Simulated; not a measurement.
# Na started in the widest void in rocksalt CaS, 65 atoms, charge +1, part 2 of 2

unnamed code, PAW. The steps go on from the part before.

### Step 3. Single point with HSE06

File in.yaml:

```yaml
crystal:
  lattice:
    - [11.266438, 0.000000, 0.000000]
    - [0.000000, 11.266438, 0.000000]
    - [0.000000, 0.000000, 11.266438]
  atoms:
    - { symbol: S, position: [0.250321, 0.000444, 0.001145] }
    - { symbol: S, position: [0.249073, 0.996799, 0.501545] }
    - { symbol: S, position: [0.249059, 0.500852, 0.997426] }
    - { symbol: S, position: [0.247637, 0.502376, 0.502978] }
    - { symbol: S, position: [0.749890, 0.000020, 0.000664] }
    - { symbol: S, position: [0.749494, 0.000435, 0.500366] }
    - { symbol: S, position: [0.749481, 0.499640, 0.001104] }
    - { symbol: S, position: [0.753149, 0.500900, 0.501609] }
    - { symbol: S, position: [0.000413, 0.250367, 0.001043] }
    - { symbol: S, position: [0.996797, 0.249114, 0.501560] }
    - { symbol: S, position: [0.999972, 0.749943, 0.000656] }
    - { symbol: S, position: [0.000452, 0.749533, 0.500297] }
    - { symbol: S, position: [0.500801, 0.249097, 0.997485] }
    - { symbol: S, position: [0.502291, 0.247559, 0.503066] }
    - { symbol: S, position: [0.499583, 0.749544, 0.001086] }
    - { symbol: S, position: [0.500841, 0.753150, 0.501586] }
    - { symbol: S, position: [0.000440, 0.000416, 0.251035] }
    - { symbol: S, position: [0.999958, 0.000055, 0.750646] }
    - { symbol: S, position: [0.996800, 0.500901, 0.249741] }
    - { symbol: S, position: [0.000437, 0.499646, 0.750188] }
    - { symbol: S, position: [0.500786, 0.996856, 0.249784] }
    - { symbol: S, position: [0.499629, 0.000447, 0.750215] }
    - { symbol: S, position: [0.502245, 0.502397, 0.248341] }
    - { symbol: S, position: [0.500861, 0.500916, 0.753779] }
    - { symbol: S, position: [0.247573, 0.247499, 0.248249] }
    - { symbol: S, position: [0.249053, 0.249107, 0.753823] }
    - { symbol: S, position: [0.249026, 0.753208, 0.249752] }
    - { symbol: S, position: [0.250300, 0.749513, 0.750152] }
    - { symbol: S, position: [0.753070, 0.249083, 0.249768] }
    - { symbol: S, position: [0.749496, 0.250311, 0.750194] }
    - { symbol: S, position: [0.749477, 0.749538, 0.250990] }
    - { symbol: S, position: [0.749861, 0.749931, 0.750571] }
    - { symbol: Ca, position: [0.999780, 0.999839, 0.000575] }
    - { symbol: Ca, position: [0.997616, 0.997649, 0.501133] }
    - { symbol: Ca, position: [0.997600, 0.500499, 0.998368] }
    - { symbol: Ca, position: [0.999698, 0.500492, 0.501064] }
    - { symbol: Ca, position: [0.500445, 0.997642, 0.998390] }
    - { symbol: Ca, position: [0.500417, 0.999886, 0.501116] }
    - { symbol: Ca, position: [0.500412, 0.500465, 0.000548] }
    - { symbol: Ca, position: [0.514961, 0.514838, 0.515453] }
    - { symbol: Ca, position: [0.249490, 0.249559, 0.000401] }
    - { symbol: Ca, position: [0.235088, 0.235089, 0.515456] }
    - { symbol: Ca, position: [0.249440, 0.752265, 0.998325] }
    - { symbol: Ca, position: [0.249550, 0.750201, 0.501056] }
    - { symbol: Ca, position: [0.752248, 0.249498, 0.998426] }
    - { symbol: Ca, position: [0.750168, 0.249552, 0.501012] }
    - { symbol: Ca, position: [0.750104, 0.750125, 0.000538] }
    - { symbol: Ca, position: [0.752312, 0.752309, 0.501054] }
    - { symbol: Ca, position: [0.249496, 0.999765, 0.250202] }
    - { symbol: Ca, position: [0.249441, 0.997670, 0.752999] }
    - { symbol: Ca, position: [0.235130, 0.514773, 0.235734] }
    - { symbol: Ca, position: [0.249499, 0.500410, 0.750845] }
    - { symbol: Ca, position: [0.752263, 0.997722, 0.250188] }
    - { symbol: Ca, position: [0.750134, 0.999837, 0.750835] }
    - { symbol: Ca, position: [0.750132, 0.500382, 0.250228] }
    - { symbol: Ca, position: [0.752348, 0.500440, 0.753014] }
    - { symbol: Ca, position: [0.999618, 0.249567, 0.250210] }
    - { symbol: Ca, position: [0.997626, 0.249507, 0.752921] }
    - { symbol: Ca, position: [0.997528, 0.752263, 0.250166] }
    - { symbol: Ca, position: [0.999806, 0.750175, 0.750738] }
    - { symbol: Ca, position: [0.514806, 0.235189, 0.235778] }
    - { symbol: Ca, position: [0.500362, 0.249530, 0.750906] }
    - { symbol: Ca, position: [0.500409, 0.750176, 0.250135] }
    - { symbol: Ca, position: [0.500359, 0.752374, 0.753089] }
    - { symbol: Na, position: [0.374985, 0.374935, 0.375691] }
  symmetry: { detect: false }
kpoints:
  mp_grid: { grid: [1, 1, 1], shift: [0.25, 0.25, 0.25] }
hamiltonian:
  xc: hse06
total_charge: 1
scf:
  occupations: { method: fermi_dirac, width: 0.01 }
output:
  forces: true
  eigenvalues: true
  populations: true
  charged_corrections: { epsilon: 9.3 }
  eigenstates: { kpoints: [[0.25, 0.25, 0.25]], e_range: [-6.0, 6.0], localisation: true }
```

On the command line:

```
$ dft run in.yaml --threads 8 --pin off --max-ram 17100MiB --runs-dir r --events-out ev --progress --plain
```

The log of the run:

```text
Pseudopotentials: kind: paw
Functional definition: HSE06
  parameter a = 0.25
  parameter omega = 0.11/bohr
  exchange = pbe_x - a*pbe_x_sr(omega) + a*exact_x_sr(omega)
  correlation = pbe_c
Crystal: 65 atoms, lattice volume = 1430.079 Å³
Basis set: ecut = 420 eV, 28017 PW (Γ), exchange–correlation on 160×160×160 points (8 copies of the dense FFT grid, shifted against one another)
Bands: 325, of which v1, the nominal top of the filled ones, is band 260 counted from 1 (259 counted from 0)
Symmetry: 1 space group operations
k-points: 1
Non-local potential: S, projectors of the file, l = 0: 2, l = 1: 2, l = 2: 2
Non-local potential: Ca, projectors of the file, l = 0: 3, l = 1: 2, l = 2: 2
Non-local potential: Na, projectors of the file, l = 0: 3, l = 1: 2, l = 2: 1
PAW form: soft (Blöchl's): semilocal exchange-correlation on the pseudo side does not see the compensation charge
PAW frozen core: S, regenerated for the run's functional, and the local potential with it (the file was generated under x = pbe(κ = 0.804, μ = 0.2195149727645171), c = pbe(β = 0.06672455060314922))
PAW frozen core: Ca, regenerated for the run's functional, and the local potential with it (the file was generated under x = pbe(κ = 0.804, μ = 0.2195149727645171), c = pbe(β = 0.06672455060314922))
PAW frozen core: Na, regenerated for the run's functional, and the local potential with it (the file was generated under x = pbe(κ = 0.804, μ = 0.2195149727645171), c = pbe(β = 0.06672455060314922))
PAW one-centre angular grid: S, 110 points (default); XC on 64 Gauss nodes
PAW one-centre angular grid: Ca, 110 points (default); XC on 64 Gauss nodes
PAW one-centre angular grid: Na, 110 points (default); XC on 96 Gauss nodes
Initial density: superposition of atomic densities (neutral atoms scaled as one to the charged cell's electrons: chi_scale 0, normalization atom), corrected by the library's trained network
Initial wavefunctions: pseudopotential atomic-orbital guess
Functional: x = pbe(κ = 0.804, μ = 0.2195149727645171), c = pbe(β = 0.06672455060314922), warm-up for x = pbe(κ = 0.804, μ = 0.2195149727645171) + 0.25 (exact − pbe) at short range (hse, ω = 0.20786987370883472 Å⁻¹), c = pbe(β = 0.06672455060314922); HSE06 as pw.x's `hse` composes it (authors' and Libxc's form: `xc: wpbeh`)
SCF iter   1: F=—  HF=-88636.114041 eV  |F-HF|=—  |Δ(HF+E_count)|=         —  Δρ=2.24e-3  dr2=8.94e-2  ethr=1.77e-3  ⟨swp⟩=20.0  Hψ=2133  notcnv=19
preconditioner: auto → none  [insulator: Δε(μ)=2.965 eV  Ē_g=15.572 eV  σ=0.010 eV  W_gap=1.00  n_scr=304 (ndim 8)  ℏωp=20.8 eV  f_vac=0.000  D(μ)=0.00/eV (n_scr^D=0)]
SCF iter   2: F=—  HF=-88636.144806 eV  |F-HF|=—  |Δ(HF+E_count)|=   3.08e-2  Δρ=7.26e-4  dr2=1.30e-2  ethr=1.72e-5  ⟨swp⟩=20.0  Hψ=1349  notcnv=0  defer=18
SCF iter   3: F=—  HF=-88636.142704 eV  |F-HF|=—  |Δ(HF+E_count)|=   2.10e-3  Δρ=2.48e-4  dr2=2.08e-3  ethr=2.51e-6  ⟨swp⟩=9.0  Hψ=1068  notcnv=0  defer=21
SCF iter   4: F=—  HF=-88636.142876 eV  |F-HF|=—  |Δ(HF+E_count)|=   1.72e-4  Δρ=1.31e-4  dr2=9.25e-4  ethr=3.99e-7  ⟨swp⟩=8.0  Hψ=971  notcnv=0  defer=18
iter 5 solved again at ethr=7.85e-9 eV; its pass at ethr=1.78e-7 eV (dr2=4.08e-5 eV) is discarded
SCF iter   5: F=-88636.142793 eV  HF=-88636.142782 eV  |F-HF|=1.11e-5  |Δ(HF+E_count)|=   9.47e-5  Δρ=5.81e-5  dr2=4.59e-5  ethr=7.85e-9  ⟨swp⟩=5.0  Hψ=1644  notcnv=0  defer=15
SCF 1 stopped early in 5 iterations: F = -88636.142793 eV  dr2 = 4.59e-5
Initial density: handed on by an earlier stage of this run
Initial wavefunctions: those handed on with the density
Functional: x = pbe(κ = 0.804, μ = 0.2195149727645171) + 0.25 (exact − pbe) at short range (hse, ω = 0.20786987370883472 Å⁻¹), c = pbe(β = 0.06672455060314922); HSE06 as pw.x's `hse` composes it (authors' and Libxc's form: `xc: wpbeh`)
Exchange kernel: α = 0.2500, screened, ω = 0.2079 Å⁻¹, Wigner–Seitz truncation, v(0) = 957.4216 eV·Å³, q-mesh 1×1×1, nearest image of the exchange supercell L = 11.27 Å, pair-density grid 50×50×50, without the augmentation charges, whose exchange is taken in its separable form (sized by the pseudopotential files, 80×80×80 at the most)
Frozen-core exchange: fock
SCF iter   1: F=—  HF=-88685.828911 eV  |F-HF|=—  |Δ(HF+E_count)|=         —  Δρ=3.86e-3  dr2=3.46e-1  ethr=8.83e-8  ⟨swp⟩=20.0  Hψ=2522  notcnv=0
preconditioner: auto → none  [insulator: Δε(μ)=4.164 eV  Ē_g=10.360 eV  σ=0.010 eV  W_gap=1.00  n_scr=304 (ndim 8)  ℏωp=15.7 eV  f_vac=0.000  D(μ)=0.00/eV (n_scr^D=0)]
SCF iter   2: F=—  HF=-88685.683844 eV  |F-HF|=—  |Δ(HF+E_count)|=   1.45e-1  Δρ=1.62e-3  dr2=3.98e-2  ethr=8.83e-8  ⟨swp⟩=8.0  Hψ=1621  notcnv=0
SCF iter   3: F=—  HF=-88685.869180 eV  |F-HF|=—  |Δ(HF+E_count)|=   1.85e-1  Δρ=9.90e-4  dr2=1.89e-2  ethr=8.83e-8  ⟨swp⟩=10.0  Hψ=1522  notcnv=0
SCF iter   4: F=—  HF=-88685.861749 eV  |F-HF|=—  |Δ(HF+E_count)|=   7.43e-3  Δρ=2.85e-4  dr2=1.10e-3  ethr=8.83e-8  ⟨swp⟩=5.0  Hψ=1241  notcnv=0
SCF iter   5: F=—  HF=-88685.861709 eV  |F-HF|=—  |Δ(HF+E_count)|=   3.99e-5  Δρ=8.40e-5  dr2=9.65e-4  ethr=8.83e-8  ⟨swp⟩=5.0  Hψ=896  notcnv=0
SCF iter   6: F=—  HF=-88685.861510 eV  |F-HF|=—  |Δ(HF+E_count)|=   1.99e-4  Δρ=2.08e-5  dr2=4.21e-4  ethr=8.83e-8  ⟨swp⟩=3.0  Hψ=728  notcnv=0
SCF iter   7: F=—  HF=-88685.867013 eV  |F-HF|=—  |Δ(HF+E_count)|=   5.50e-3  Δρ=1.30e-4  dr2=4.93e-4  ethr=8.21e-10  ⟨swp⟩=12.0  Hψ=1615  notcnv=0
SCF iter   8: F=-88685.866891 eV  HF=-88685.866824 eV  |F-HF|=6.71e-5  |Δ(HF+E_count)|=   1.90e-4  Δρ=2.51e-5  dr2=1.13e-5  ethr=8.21e-10  ⟨swp⟩=6.0  Hψ=1238  notcnv=0
SCF 2 stopped early in 8 iterations: F = -88685.866891 eV  dr2 = 1.13e-5
  Residual-converged pass: ⟨swp⟩=3.0  Hψ=737  notcnv=0  max |occ|·‖R‖ = 6.0e-6 eV (tolerance 6.7e-6 eV)  dr2=1.13e-5  dr2_onsite=6.50e-7  max |Δocc| = 0.0e0
hybrid outer 1: dexx = +2.253e-1 eV, tail = 1.32e-4 eV
SCF iter   1: F=—  HF=-88685.866219 eV  |F-HF|=—  |Δ(HF+E_count)|=         —  Δρ=1.52e-5  dr2=4.43e-6  ethr=1.27e-7  ⟨swp⟩=13.0  Hψ=1036  notcnv=0
preconditioner: auto → none  [insulator: Δε(μ)=4.097 eV  Ē_g=10.266 eV  σ=0.010 eV  W_gap=1.00  n_scr=304 (ndim 8)  ℏωp=15.7 eV  f_vac=0.000  D(μ)=0.00/eV (n_scr^D=0)]
SCF iter   2: F=—  HF=-88685.866226 eV  |F-HF|=—  |Δ(HF+E_count)|=   7.85e-6  Δρ=1.27e-5  dr2=4.40e-6  ethr=7.44e-10  ⟨swp⟩=6.0  Hψ=1056  notcnv=0  defer=11
SCF iter   3: F=—  HF=-88685.866225 eV  |F-HF|=—  |Δ(HF+E_count)|=   1.80e-6  Δρ=2.71e-6  dr2=2.46e-7  ethr=7.44e-10  ⟨swp⟩=5.0  Hψ=734  notcnv=0
SCF iter   4: F=—  HF=-88685.866226 eV  |F-HF|=—  |Δ(HF+E_count)|=   1.09e-6  Δρ=9.80e-7  dr2=3.78e-8  ethr=1.18e-11  ⟨swp⟩=6.0  Hψ=1222  notcnv=0  defer=19
SCF iter   5: F=-88685.866226 eV  HF=-88685.866226 eV  |F-HF|=1.51e-8  |Δ(HF+E_count)|=   4.89e-9  Δρ=4.42e-7  dr2=1.93e-8  ethr=5.48e-12  ⟨swp⟩=6.0  Hψ=761  notcnv=0  defer=7
SCF 3 converged in 5 iterations: F = -88685.866226 eV  dr2 = 1.93e-8
  Residual-converged pass: ⟨swp⟩=3.0  Hψ=613  notcnv=0  max |occ|·‖R‖ = 2.4e-6 eV (tolerance 2.5e-6 eV)  dr2=2.01e-8  dr2_onsite=1.47e-10  max |Δocc| = 0.0e0
[... from here the SCF cycle lines were not kept, up to the last twenty ...]
hybrid outer 2: dexx = +7.321e-6 eV, tail = 4.59e-8 eV, Δε = 3.14e-3 eV (about 6.63e-5 eV left of the loop's levels), ΔF = 1.15e-3 eV/Å (tail 8.06e-4)
NSCF: frozen V_eff on 1 k-points
hybrid SCF converged: 2 outer / 13 inner (+5 warm-up), last move |dexx| = 7.32e-6 eV, tail = 4.59e-8 eV
Stability not checked: this state was not tested for a lower state beside it, because the functional holds exact exchange (a hybrid, or Hartree-Fock), whose exchange loop this test does not read (fock_operator; see scf.lower_state_search)
Free energy (F): -88685.866226 eV
Harris-Foulkes:  -88685.866226 eV  (|F-HF|=1.51e-8)
Internal energy: -88685.866226 eV  (E = F + TS)
E sigma→0 (E₀):  -88685.866226 eV
Fermi energy:    7.572987 eV
--- Per-component energies (eV) ---
  E_band       = -5184.675917
  E_kinetic    = 12514.778197
  E_local      = -27133.938540  (includes V_loc(G=0)·N_el)
  E_nonlocal   = 3037.260904
  E_hartree    = 8982.630533
  E_xc         = -6085.468798
  E_vxc        = -6696.286895  (∫ρ·V_xc dr)
  E_exx        = -1330.534838  (= α·E_x^exact, valence–valence)
  E_paw        = -47174.359143  (= ΣΔE_a)
  E_vpaw       = -2210.681379  (= ΣTr[D̂ρ^β])
  E_aug_tail   = -0.000171  (compensation charges beyond the density's cutoff)
  E_ewald      = -31488.342094
  E_core_change = -7.892275  (= ΣΔE_core)
  E_smearing   = -0.000000  (= −TS)
  E_closure    = -0.000002  (closes the sum)
  E_deformation_potential = 15.038258  (in the stress; not in F)
  Σ components = -88685.866226   (vs F -88685.866226, Δ=0.00e0)
--- Forces (eV/Å), atoms counted from 1 ---
  atom   1  S     -0.00043594     0.00395187     0.00229456
  atom   2  S      0.00520103    -0.00795748    -0.00565822
  atom   3  S      0.00716184    -0.00540030    -0.00535320
  atom   4  S      0.05151157    -0.05830520    -0.05638797
  atom   5  S      0.00239602    -0.00071817     0.00515820
  atom   6  S     -0.00407456     0.00769791    -0.00690598
  atom   7  S     -0.00584239    -0.00186168     0.01122035
  atom   8  S      0.01264177    -0.00997015    -0.01449374
  atom   9  S      0.00204722     0.00066427     0.01148553
  atom  10  S     -0.01240170     0.00689397    -0.01136828
  atom  11  S     -0.00167998     0.00159874     0.00078800
  atom  12  S      0.00251771    -0.00513721    -0.00293351
  atom  13  S     -0.00385864     0.00839920    -0.00652814
  atom  14  S     -0.05196899     0.06128867    -0.05903531
  atom  15  S      0.00000716    -0.00741100     0.01081130
  atom  16  S     -0.00418673     0.01188176    -0.01177167
  atom  17  S     -0.00126787     0.00790658     0.00083442
  atom  18  S      0.00167667    -0.00276707     0.00004449
  atom  19  S     -0.01341759    -0.00977757     0.00782464
  atom  20  S      0.00451497    -0.00016656    -0.00552652
  atom  21  S     -0.00092690    -0.01002987     0.00619275
  atom  22  S     -0.00363134     0.00746852    -0.00365043
  atom  23  S     -0.04999703    -0.05924505     0.05335074
  atom  24  S     -0.00669260    -0.00978140     0.01470628
  atom  25  S      0.05241897     0.06293639     0.05576834
  atom  26  S      0.00652919     0.00517892     0.00684532
  atom  27  S      0.00737692     0.00127870     0.00444304
  atom  28  S     -0.00139206    -0.00332608    -0.00178507
  atom  29  S      0.01175710     0.00937869     0.00720268
  atom  30  S     -0.00593142     0.00288085    -0.00465106
  atom  31  S     -0.00627367    -0.00677389     0.00051146
  atom  32  S      0.00430439     0.00094150     0.00341132
  atom  33  Ca     0.00287465     0.00097699    -0.00326920
  atom  34  Ca     0.00348261     0.00283600    -0.00223926
  atom  35  Ca     0.00353587    -0.00543516    -0.00340093
  atom  36  Ca     0.00270357    -0.00388761     0.00202975
  atom  37  Ca    -0.00627981     0.00441927    -0.00133916
  atom  38  Ca    -0.00247016    -0.01670242    -0.00018991
  atom  39  Ca    -0.00263637    -0.00326652    -0.01733744
  atom  40  Ca    -0.04220145    -0.02786684    -0.02474048
  atom  41  Ca     0.00153409    -0.00080477    -0.00480528
  atom  42  Ca     0.03247187     0.03407578    -0.03091016
  atom  43  Ca     0.00299665     0.00077571     0.00177415
  atom  44  Ca     0.00286815     0.00482808    -0.00100988
  atom  45  Ca    -0.00140152     0.00371103    -0.00862891
  atom  46  Ca     0.00539773    -0.00089915     0.00890995
  atom  47  Ca    -0.00102271     0.00004191    -0.00500173
  atom  48  Ca    -0.00626876     0.00086119     0.00342896
  atom  49  Ca     0.00259221    -0.00780996     0.00278798
  atom  50  Ca     0.00561098     0.00176703    -0.00301791
  atom  51  Ca     0.03118613    -0.02851876     0.03682137
  atom  52  Ca     0.00429442    -0.00010855     0.00232536
  atom  53  Ca    -0.00359315    -0.00299026     0.00424874
  atom  54  Ca    -0.00390254     0.00052028    -0.00261806
  atom  55  Ca     0.00774322     0.00331682     0.00026234
  atom  56  Ca    -0.00685385    -0.00250832    -0.00229582
  atom  57  Ca     0.00441706    -0.00037850     0.00050041
  atom  58  Ca     0.00129019     0.00466861    -0.00003690
  atom  59  Ca     0.01032480     0.00050036     0.00291934
  atom  60  Ca    -0.00051219    -0.00284817     0.00211224
  atom  61  Ca    -0.04019678     0.02694335     0.03218471
  atom  62  Ca     0.00142344     0.00394615     0.00471990
  atom  63  Ca    -0.00586714     0.01241611     0.00904578
  atom  64  Ca     0.00061484    -0.00628694    -0.01190557
  atom  65  Na    -0.00224882     0.00199961     0.00208596
  max |Σ_I F_I| component: 2.55e-4 eV/Å
--- Charged-cell corrections in eV (Makov–Payne, q = +1.000 e, ε = 9.300) ---
  F (periodic)     = -88685.866226  (uncorrected; the corrections below are reported, never added to it)
  E_corr1          = +0.194965  (monopole, q²α_M/2εL)
  F Makov-Payne    = -88685.671261  (F + E_corr1; no measured alignment; for a localised charge, not one spread in a band: unchecked)
--- Band table (eV) ---
  k-point 0: bands = [... 248 lower levels ..., "4.9270", "4.9277", "4.9338", "5.0217", "5.1161", "5.1177", "5.1421", "5.2035", "5.2044", "5.2288", "5.5236", "5.5239", "9.6205", "9.6312", "9.6314", "10.0217", "10.0225", "10.0557", "10.6956", "10.6959", "10.7609", "10.9562", "10.9576", "11.0354", ... 53 higher levels ...]
--- Löwdin populations: 65 sites ---
  site symbol       q [e]
     0      S      7.3251
     1      S      7.3228
     2      S      7.3229
     3      S      7.3147
     4      S      7.3248
     5      S      7.3252
     6      S      7.3252
     7      S      7.3227
     8      S      7.3251
     9      S      7.3229
    10      S      7.3248
    11      S      7.3253
    12      S      7.3228
    13      S      7.3148
    14      S      7.3253
    15      S      7.3226
    16      S      7.3251
    17      S      7.3248
    18      S      7.3229
    19      S      7.3252
    20      S      7.3228
    21      S      7.3252
    22      S      7.3148
    23      S      7.3227
    24      S      7.3141
    25      S      7.3228
    26      S      7.3228
    27      S      7.3250
    28      S      7.3228
    29      S      7.3249
    30      S      7.3250
    31      S      7.3244
    32     Ca      8.4250
    33     Ca      8.4252
    34     Ca      8.4252
    35     Ca      8.4233
    36     Ca      8.4252
    37     Ca      8.4232
    38     Ca      8.4233
    39     Ca      8.4066
    40     Ca      8.4231
    41     Ca      8.4064
    42     Ca      8.4253
    43     Ca      8.4232
    44     Ca      8.4253
    45     Ca      8.4232
    46     Ca      8.4251
    47     Ca      8.4251
    48     Ca      8.4231
    49     Ca      8.4253
    50     Ca      8.4065
    51     Ca      8.4232
    52     Ca      8.4253
    53     Ca      8.4251
    54     Ca      8.4232
    55     Ca      8.4251
    56     Ca      8.4231
    57     Ca      8.4253
    58     Ca      8.4253
    59     Ca      8.4251
    60     Ca      8.4065
    61     Ca      8.4232
    62     Ca      8.4232
    63     Ca      8.4251
    64     Na      8.4118
  spilling = 0.014902 (of n_electrons = 520.000000)
```

Wall time 12 min (8 threads of Arm Neoverse-V1, shared host); peak memory 7.7 GiB.

Top filled level 5.524 eV, lowest empty level 9.620 eV: 4.10 eV apart at the single k point (¼, ¼, ¼).

Frontier states and how far they spread:

| level (eV) | spin | filling | atoms sharing it | main element | its share | largest atom |
| --- | --- | --- | --- | --- | --- | --- |
| -0.32 | both | 2.00 | 36.7 | S | 0.87 | – |
| -0.32 | both | 2.00 | 36.7 | S | 0.87 | – |
| -0.30 | both | 2.00 | 35.2 | S | 0.87 | – |
| 0.00 | both | 2.00 | 36.2 | S | 0.89 | – |
| 0.00 | both | 2.00 | 36.1 | S | 0.89 | – |
| 4.10 | both | 0.00 | 61.1 | Ca | 0.61 | – |
| 4.11 | both | 0.00 | 60.6 | Ca | 0.61 | – |
| 4.11 | both | 0.00 | 60.6 | Ca | 0.61 | – |

The largest force by HSE06 is only 0.10 eV/Å (on S14), so the positions lie close to this level's own in this cell.

### Step 4. Outcome

What follows sums up all 2 parts.

| level | time | top filled to lowest empty (eV) |
| --- | --- | --- |
| PBEsol, relaxation | 1.8 min (8 CPU threads) | 2.89 |
| HSE06 | 12 min (8 CPU threads) | 4.10 |

```
     quantity                             value
   relaxation  6 recorded steps, 1.64 eV gained
largest shift                     0.31 Å (Ca61)
```

The relaxation lowers the energy by 1.64 eV; the largest shift is 0.31 Å (Ca61). At the same k points, PBEsol gives a spacing 1.21 eV smaller than the 4.10 eV of HSE06. In a defect cell this spacing can involve defect levels, so it need not be the gap.
